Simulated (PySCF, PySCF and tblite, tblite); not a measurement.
# C6H10O2: conformers and averaged spectra, part 3 of 4

PySCF and tblite. Atoms count from 0. Earlier steps stand in the parts before.

## Step 15: Single-point energy, conformer 4: PBE0/def2-TZVP

The job: settings as JSON, then the geometry in Å.

```
{"job": {"xc": "PBE0", "basis": "def2-TZVP", "kind": "sp"}, "charge": 0, "multiplicity": 1}
O      3.227426    -1.128848    -0.219642
C      2.547921    -0.160325    -0.040007
C      1.068536    -0.175521     0.256456
C      0.297905     0.621799    -0.801094
C     -1.197965     0.552784    -0.513931
C     -1.628884    -0.898022    -0.328217
C     -0.737726    -1.582401     0.695689
O      0.621244    -1.489696     0.347743
H      2.973345     0.878664    -0.092634
H      0.945583     0.349187     1.235010
H      0.512178     0.176843    -1.787870
H      0.653035     1.664587    -0.824954
H     -1.416356     1.121086     0.408308
H     -1.769109     1.034485    -1.322839
H     -1.543259    -1.437661    -1.286774
H     -2.682063    -0.962699    -0.011181
H     -0.902719    -1.131981     1.698105
H     -0.965360    -2.655292     0.773932
```

Output:

```text
coarse grid: 14888 points
cycle   1  E = -384.6255335822  dE =  1.205e+00  |g| = 9.419e-01  |ddm| = 3.099e+00
cycle   2  E = -384.0697079216  dE =  5.558e-01  |g| = 1.942e+00  |ddm| = 4.492e+00
cycle   3  E = -384.7929764893  dE = -7.233e-01  |g| = 1.922e-01  |ddm| = 3.793e+00
cycle   4  E = -384.7987054370  dE = -5.729e-03  |g| = 1.118e-01  |ddm| = 2.436e-01
cycle   5  E = -384.8009764524  dE = -2.271e-03  |g| = 2.281e-02  |ddm| = 1.062e-01
cycle   6  E = -384.8010691057  dE = -9.265e-05  |g| = 8.106e-03  |ddm| = 2.483e-02
cycle   7  E = -384.8010816229  dE = -1.252e-05  |g| = 1.792e-03  |ddm| = 7.680e-03
cycle   8  E = -384.8010822777  dE = -6.548e-07  |g| = 5.593e-04  |ddm| = 3.172e-03
final grid: 143384 points
cycle   9  E = -384.7887636258  dE = -9.603e-05  |g| = 1.358e-02  |ddm| = 1.100e-01
cycle  10  E = -384.7886902725  dE =  7.335e-05  |g| = 2.409e-02  |ddm| = 2.570e-02
cycle  11  E = -384.7887968575  dE = -1.066e-04  |g| = 2.974e-03  |ddm| = 1.845e-02
cycle  12  E = -384.7887985314  dE = -1.674e-06  |g| = 6.088e-04  |ddm| = 3.260e-03
cycle  13  E = -384.7887985940  dE = -6.255e-08  |g| = 2.078e-04  |ddm| = 7.219e-04
cycle  14  E = -384.7887986020  dE = -7.994e-09  |g| = 6.627e-05  |ddm| = 2.880e-04
cycle  15  E = -384.7887986029  dE = -8.927e-10  |g| = 1.385e-05  |ddm| = 8.517e-05
converged SCF energy = -384.7887986029
```

Run time: 30 s. Hardware: 1 thread of Arm Neoverse V1, shared host; peak memory 1.1 GiB.

This run: HOMO -7.31 eV, LUMO -0.62 eV; dipole 4.13 D.

## Step 16: Couplings, conformer 1: B3LYP/pcSseg-1+pcJ-1

The job: settings as JSON, then the geometry in Å.

```
{"job": {"xc": "B3LYP", "basis": {"default": "pcSseg-1", "H": "pcJ-1"}, "nuclei": ["H", "F", "P", "Si", "B"], "kind": "j"}, "charge": 0, "multiplicity": 1}
O     -3.259990    -0.295227    -0.245530
C     -2.473133     0.610605    -0.266250
C     -1.015395     0.475761     0.112381
C     -0.398615    -0.852268    -0.303681
C      1.082735    -0.867303     0.055746
C      1.766748     0.382294    -0.491289
C      1.010913     1.630207    -0.062824
O     -0.343227     1.574375    -0.440859
H     -2.761520     1.654242    -0.553958
H     -0.988713     0.543181     1.227110
H     -0.525876    -0.965266    -1.393539
H     -0.954580    -1.672940     0.172935
H      1.191521    -0.891813     1.155392
H      1.566982    -1.779401    -0.326552
H      1.785993     0.343430    -1.593726
H      2.812850     0.446776    -0.151154
H      1.085925     1.755148     1.038695
H      1.428824     2.534576    -0.528624
```

Output:

```text
coarse grid: 14888 points
cycle   1  E = -384.7958568296  dE =  1.122e+00  |g| = 9.825e-01  |ddm| = 3.358e+00
cycle   2  E = -384.2397061279  dE =  5.562e-01  |g| = 1.954e+00  |ddm| = 2.742e+00
cycle   3  E = -384.9690440004  dE = -7.293e-01  |g| = 2.475e-01  |ddm| = 2.132e+00
cycle   4  E = -384.9796685203  dE = -1.062e-02  |g| = 1.174e-01  |ddm| = 2.977e-01
cycle   5  E = -384.9820398350  dE = -2.371e-03  |g| = 2.681e-02  |ddm| = 1.090e-01
cycle   6  E = -384.9821677981  dE = -1.280e-04  |g| = 9.502e-03  |ddm| = 2.618e-02
cycle   7  E = -384.9821859808  dE = -1.818e-05  |g| = 1.882e-03  |ddm| = 8.351e-03
cycle   8  E = -384.9821866676  dE = -6.869e-07  |g| = 5.854e-04  |ddm| = 2.484e-03
final grid: 143384 points
cycle   9  E = -385.0686213425  dE = -5.716e-05  |g| = 7.368e-03  |ddm| = 3.723e-02
cycle  10  E = -385.0686009594  dE =  2.038e-05  |g| = 1.263e-02  |ddm| = 1.419e-02
cycle  11  E = -385.0686321994  dE = -3.124e-05  |g| = 2.062e-03  |ddm| = 9.794e-03
cycle  12  E = -385.0686329831  dE = -7.837e-07  |g| = 4.174e-04  |ddm| = 1.843e-03
cycle  13  E = -385.0686330110  dE = -2.790e-08  |g| = 1.711e-04  |ddm| = 4.575e-04
cycle  14  E = -385.0686330162  dE = -5.245e-09  |g| = 4.853e-05  |ddm| = 1.803e-04
cycle  15  E = -385.0686330167  dE = -4.436e-10  |g| = 1.052e-05  |ddm| = 5.239e-05
converged SCF energy = -385.0686330167

Indirect spin-spin couplings (Hz)
  i      j    bonds     total        FC       PSO       DSO        SD
  8 H    9 H    3     -0.642    -0.527     0.928    -1.043         -
  8 H   10 H    4     -0.400    -0.275     0.677    -0.801         -
  8 H   11 H    4     -0.592    -0.285     1.387    -1.693         -
  8 H   13 H    5      1.006     1.188     1.099    -1.281         -
  8 H   15 H    6     -0.219    -0.049     0.977    -1.146         -
  8 H   17 H    5     -0.169    -0.064     0.547    -0.652         -
  9 H   10 H    3     12.118    12.486     2.095    -2.464         -
  9 H   11 H    3      3.117     3.034    -0.228     0.311         -
  9 H   13 H    4     -0.611    -0.414     1.203    -1.400         -
  9 H   14 H    5     -0.338    -0.073     1.287    -1.552         -
  9 H   15 H    5     -0.234    -0.059     0.807    -0.982         -
  9 H   16 H    4      0.896     0.599    -1.723     2.020         -
  9 H   17 H    4     -0.726    -0.446     1.365    -1.645         -
 10 H   11 H    2    -15.341   -15.401     1.643    -1.582         -
 10 H   12 H    3     14.359    14.719     2.163    -2.522         -
 10 H   13 H    3      4.466     4.495     0.003    -0.031         -
 10 H   15 H    4     -0.613    -0.397     1.260    -1.477         -
 10 H   16 H    5     -0.328    -0.051     1.321    -1.598         -
 11 H   12 H    3      4.390     4.395    -0.027     0.022         -
 11 H   13 H    3      3.097     3.192     0.314    -0.410         -
 11 H   14 H    4     -0.641    -0.430     1.257    -1.468         -
 11 H   15 H    4      1.544     1.757     1.450    -1.663         -
 11 H   16 H    5     -0.227    -0.043     0.860    -1.044         -
 11 H   17 H    5      0.503     0.796     1.535    -1.828         -
 12 H   13 H    2    -14.863   -14.853     1.847    -1.857         -
 12 H   14 H    3     14.127    14.504     2.220    -2.596         -
 12 H   15 H    3      4.414     4.447     0.044    -0.077         -
 12 H   16 H    4     -0.160    -0.341    -1.211     1.392         -
 12 H   17 H    4     -0.620    -0.362     1.284    -1.541         -
 13 H   14 H    3      4.477     4.520     0.064    -0.107         -
 13 H   15 H    3      2.988     3.104     0.361    -0.478         -
 13 H   16 H    4     -0.721    -0.501     1.279    -1.500         -
 13 H   17 H    4      1.541     1.769     1.495    -1.723         -
 14 H   15 H    2    -14.930   -14.928     1.911    -1.914         -
 14 H   16 H    3     13.174    13.586     2.199    -2.612         -
 14 H   17 H    3      5.225     5.257    -0.001    -0.030         -
 15 H   16 H    3      2.484     2.487     0.040    -0.042         -
 15 H   17 H    3      1.717     1.798     0.308    -0.389         -
 16 H   17 H    2    -12.973   -12.867     1.677    -1.783         -
```

It took 47 s on 1 thread of Arm Neoverse V1, shared host; peak memory 1 GiB.

This run: HOMO -7.21 eV, LUMO -1.06 eV; dipole 3.12 D.

## Step 17: Couplings, conformer 2: B3LYP/pcSseg-1+pcJ-1

The job: settings as JSON, then the geometry in Å.

```
{"job": {"xc": "B3LYP", "basis": {"default": "pcSseg-1", "H": "pcJ-1"}, "nuclei": ["H", "F", "P", "Si", "B"], "kind": "j"}, "charge": 0, "multiplicity": 1}
O      2.210228    -0.012933     1.727443
C      1.848939     0.644670     0.790000
C      1.210216     0.080605    -0.471438
C      0.497125    -1.245553    -0.239961
C     -0.834583    -1.029127     0.470999
C     -1.639084     0.049151    -0.245756
C     -0.798678     1.304390    -0.397944
O      0.405759     1.053629    -1.088827
H      1.996981     1.756821     0.750136
H      2.063201    -0.074103    -1.159534
H      1.159283    -1.899981     0.346254
H      0.327626    -1.724275    -1.217862
H     -1.398418    -1.973186     0.526194
H     -0.646728    -0.716796     1.513413
H     -2.565443     0.288175     0.301023
H     -1.934695    -0.304345    -1.248645
H     -1.324679     2.079686    -0.973705
H     -0.585813     1.729491     0.606553
```

Output:

```text
coarse grid: 14888 points
cycle   1  E = -384.7926914838  dE =  1.113e+00  |g| = 9.861e-01  |ddm| = 3.346e+00
cycle   2  E = -384.2225569603  dE =  5.701e-01  |g| = 1.975e+00  |ddm| = 2.658e+00
cycle   3  E = -384.9663589572  dE = -7.438e-01  |g| = 2.518e-01  |ddm| = 2.053e+00
cycle   4  E = -384.9773815924  dE = -1.102e-02  |g| = 1.191e-01  |ddm| = 3.036e-01
cycle   5  E = -384.9798254990  dE = -2.444e-03  |g| = 2.616e-02  |ddm| = 1.100e-01
cycle   6  E = -384.9799444816  dE = -1.190e-04  |g| = 1.015e-02  |ddm| = 2.614e-02
cycle   7  E = -384.9799654481  dE = -2.097e-05  |g| = 1.819e-03  |ddm| = 9.230e-03
cycle   8  E = -384.9799660814  dE = -6.333e-07  |g| = 5.623e-04  |ddm| = 2.273e-03
final grid: 143384 points
cycle   9  E = -385.0666627881  dE = -5.116e-05  |g| = 7.388e-03  |ddm| = 2.953e-02
cycle  10  E = -385.0666433564  dE =  1.943e-05  |g| = 1.244e-02  |ddm| = 1.392e-02
cycle  11  E = -385.0666737284  dE = -3.037e-05  |g| = 1.877e-03  |ddm| = 9.447e-03
cycle  12  E = -385.0666743656  dE = -6.371e-07  |g| = 4.253e-04  |ddm| = 1.642e-03
cycle  13  E = -385.0666743938  dE = -2.821e-08  |g| = 1.746e-04  |ddm| = 4.466e-04
cycle  14  E = -385.0666743992  dE = -5.476e-09  |g| = 4.564e-05  |ddm| = 1.852e-04
cycle  15  E = -385.0666743997  dE = -4.030e-10  |g| = 7.131e-06  |ddm| = 4.741e-05
converged SCF energy = -385.0666743997

Indirect spin-spin couplings (Hz)
  i      j    bonds     total        FC       PSO       DSO        SD
  8 H    9 H    3     -0.381    -0.344     0.633    -0.670         -
  8 H   10 H    4     -0.305     0.014     1.349    -1.668         -
  8 H   11 H    4      1.844     2.091     1.517    -1.763         -
  8 H   12 H    5      0.196     0.411     1.235    -1.449         -
  8 H   16 H    5     -0.175    -0.077     0.402    -0.501         -
  8 H   17 H    5      0.365     0.070    -1.576     1.871         -
  9 H   10 H    3      1.697     1.708     0.131    -0.142         -
  9 H   11 H    3      6.907     6.844    -0.411     0.475         -
  9 H   12 H    4      0.808     1.019     1.431    -1.642         -
  9 H   13 H    4     -0.872    -0.601     1.369    -1.640         -
  9 H   14 H    5      0.367     0.658     1.533    -1.823         -
  9 H   15 H    5     -0.164     0.027     0.765    -0.956         -
  9 H   17 H    4     -1.296    -0.996     1.562    -1.862         -
 10 H   11 H    2    -14.531   -14.563     1.797    -1.764         -
 10 H   12 H    3      2.819     2.905     0.278    -0.364         -
 10 H   13 H    3      4.852     4.829    -0.252     0.275         -
 10 H   14 H    4      1.506     1.719     1.442    -1.656         -
 10 H   15 H    4     -0.580    -0.371     1.270    -1.480         -
 10 H   16 H    5      0.590     0.886     1.546    -1.843         -
 10 H   17 H    5     -0.253    -0.052     0.845    -1.046         -
 11 H   12 H    3      5.173     5.198    -0.018    -0.007         -
 11 H   13 H    3     14.591    14.944     2.145    -2.498         -
 11 H   14 H    4     -0.677    -0.458     1.272    -1.491         -
 11 H   17 H    5     -0.313    -0.033     1.324    -1.604         -
 12 H   13 H    2    -15.210   -15.228     1.747    -1.729         -
 12 H   14 H    3      3.203     3.314     0.326    -0.437         -
 12 H   15 H    3      4.316     4.362     0.089    -0.136         -
 12 H   16 H    4      1.700     1.928     1.496    -1.724         -
 12 H   17 H    4     -0.682    -0.471     1.228    -1.438         -
 13 H   14 H    3      4.302     4.321    -0.003    -0.016         -
 13 H   15 H    3     14.568    14.930     2.178    -2.540         -
 13 H   16 H    4     -0.558    -0.311     1.229    -1.476         -
 14 H   15 H    2    -14.760   -14.762     1.900    -1.898         -
 14 H   16 H    3      2.014     2.087     0.260    -0.333         -
 14 H   17 H    3      2.355     2.340    -0.030     0.044         -
 15 H   16 H    3      4.885     4.920     0.038    -0.073         -
 15 H   17 H    3     13.326    13.726     2.156    -2.556         -
 16 H   17 H    2    -13.339   -13.266     1.560    -1.632         -
```

It took 48 s on 1 thread of Arm Neoverse V1, shared host; peak memory 1 GiB.

In short: HOMO -6.90 eV, LUMO -1.17 eV; dipole 1.89 D.

## Step 18: Couplings, conformer 3: B3LYP/pcSseg-1+pcJ-1

The job: settings as JSON, then the geometry in Å.

```
{"job": {"xc": "B3LYP", "basis": {"default": "pcSseg-1", "H": "pcJ-1"}, "nuclei": ["H", "F", "P", "Si", "B"], "kind": "j"}, "charge": 0, "multiplicity": 1}
O      2.788590    -0.898174     0.019750
C      2.127409     0.102016    -0.018316
C      0.922705     0.397126     0.855897
C     -0.312423     0.705982    -0.000122
C     -0.900403    -0.577454    -0.576324
C     -1.123408    -1.588339     0.543223
C      0.163217    -1.798016     1.323228
O      0.681103    -0.579077     1.820954
H      2.374158     0.936698    -0.731409
H      1.202050     1.315187     1.407758
H     -0.053686     1.425462    -0.794479
H     -1.056880     1.197762     0.646584
H     -1.840015    -0.362025    -1.108846
H     -0.208010    -1.004829    -1.324450
H     -1.474471    -2.553293     0.143818
H     -1.905879    -1.215331     1.226714
H     -0.006353    -2.430054     2.206851
H      0.917850    -2.300302     0.692991
```

Output:

```text
coarse grid: 14888 points
cycle   1  E = -384.7838879467  dE =  1.127e+00  |g| = 1.002e+00  |ddm| = 3.344e+00
cycle   2  E = -384.0975985032  dE =  6.863e-01  |g| = 2.118e+00  |ddm| = 3.085e+00
cycle   3  E = -384.9651046880  dE = -8.675e-01  |g| = 2.468e-01  |ddm| = 2.465e+00
cycle   4  E = -384.9753956123  dE = -1.029e-02  |g| = 1.293e-01  |ddm| = 2.980e-01
cycle   5  E = -384.9784173151  dE = -3.022e-03  |g| = 2.715e-02  |ddm| = 1.187e-01
cycle   6  E = -384.9785413658  dE = -1.241e-04  |g| = 1.069e-02  |ddm| = 2.872e-02
cycle   7  E = -384.9785642622  dE = -2.290e-05  |g| = 1.903e-03  |ddm| = 9.357e-03
cycle   8  E = -384.9785649438  dE = -6.817e-07  |g| = 6.123e-04  |ddm| = 2.354e-03
final grid: 143384 points
cycle   9  E = -385.0645262223  dE = -4.818e-05  |g| = 7.086e-03  |ddm| = 2.739e-02
cycle  10  E = -385.0645081504  dE =  1.807e-05  |g| = 1.186e-02  |ddm| = 1.338e-02
cycle  11  E = -385.0645364884  dE = -2.834e-05  |g| = 2.026e-03  |ddm| = 9.208e-03
cycle  12  E = -385.0645372488  dE = -7.603e-07  |g| = 3.313e-04  |ddm| = 1.716e-03
cycle  13  E = -385.0645372652  dE = -1.647e-08  |g| = 1.593e-04  |ddm| = 3.790e-04
cycle  14  E = -385.0645372697  dE = -4.496e-09  |g| = 4.307e-05  |ddm| = 1.668e-04
cycle  15  E = -385.0645372701  dE = -3.381e-10  |g| = 8.087e-06  |ddm| = 4.496e-05
converged SCF energy = -385.0645372701

Indirect spin-spin couplings (Hz)
  i      j    bonds     total        FC       PSO       DSO        SD
  8 H    9 H    3     -0.178    -0.262    -0.023     0.107         -
  8 H   10 H    4      0.183    -0.100    -1.496     1.780         -
  8 H   11 H    4     -0.439    -0.304     0.997    -1.132         -
  8 H   12 H    5     -0.179    -0.067     0.705    -0.817         -
  8 H   14 H    6     -0.210    -0.028     0.932    -1.113         -
  9 H   10 H    3      1.440     1.447     0.174    -0.181         -
  9 H   11 H    3      9.061     8.988    -0.414     0.487         -
  9 H   12 H    4      0.625     0.829     1.434    -1.639         -
  9 H   13 H    4     -0.772    -0.517     1.365    -1.620         -
  9 H   14 H    5      0.563     0.854     1.531    -1.822         -
  9 H   16 H    4     -0.487    -0.217     1.632    -1.902         -
  9 H   17 H    4     -1.268    -0.939     1.572    -1.901         -
 10 H   11 H    2    -15.216   -15.251     1.782    -1.747         -
 10 H   12 H    3      3.188     3.279     0.254    -0.345         -
 10 H   13 H    3      4.362     4.376    -0.054     0.041         -
 10 H   14 H    4      1.393     1.613     1.461    -1.680         -
 10 H   15 H    4     -0.600    -0.387     1.249    -1.461         -
 10 H   16 H    5      0.552     0.850     1.546    -1.844         -
 10 H   17 H    5     -0.267    -0.053     0.920    -1.134         -
 11 H   12 H    3      4.582     4.618     0.033    -0.069         -
 11 H   13 H    3     15.404    15.764     2.168    -2.527         -
 11 H   14 H    4     -0.625    -0.407     1.266    -1.484         -
 11 H   17 H    5     -0.290    -0.006     1.304    -1.589         -
 12 H   13 H    2    -14.868   -14.884     1.773    -1.757         -
 12 H   14 H    3      3.389     3.498     0.315    -0.424         -
 12 H   15 H    3      4.222     4.268     0.075    -0.122         -
 12 H   16 H    4      1.540     1.767     1.485    -1.712         -
 12 H   17 H    4     -0.720    -0.514     1.210    -1.416         -
 13 H   14 H    3      4.142     4.162    -0.002    -0.018         -
 13 H   15 H    3     14.297    14.663     2.179    -2.544         -
 13 H   16 H    4     -0.590    -0.338     1.259    -1.510         -
 14 H   15 H    2    -14.640   -14.642     1.889    -1.887         -
 14 H   16 H    3      1.663     1.743     0.291    -0.370         -
 14 H   17 H    3      2.870     2.835    -0.074     0.109         -
 15 H   16 H    3      5.691     5.709    -0.043     0.025         -
 15 H   17 H    3     14.105    14.490     2.129    -2.514         -
 16 H   17 H    2    -13.716   -13.665     1.565    -1.616         -
```

Wall time 48 s (1 thread of Arm Neoverse V1, shared host); peak memory 1 GiB.

In short: HOMO -6.74 eV, LUMO -1.03 eV; dipole 2.98 D.

(Continued in part 4 of 4.)
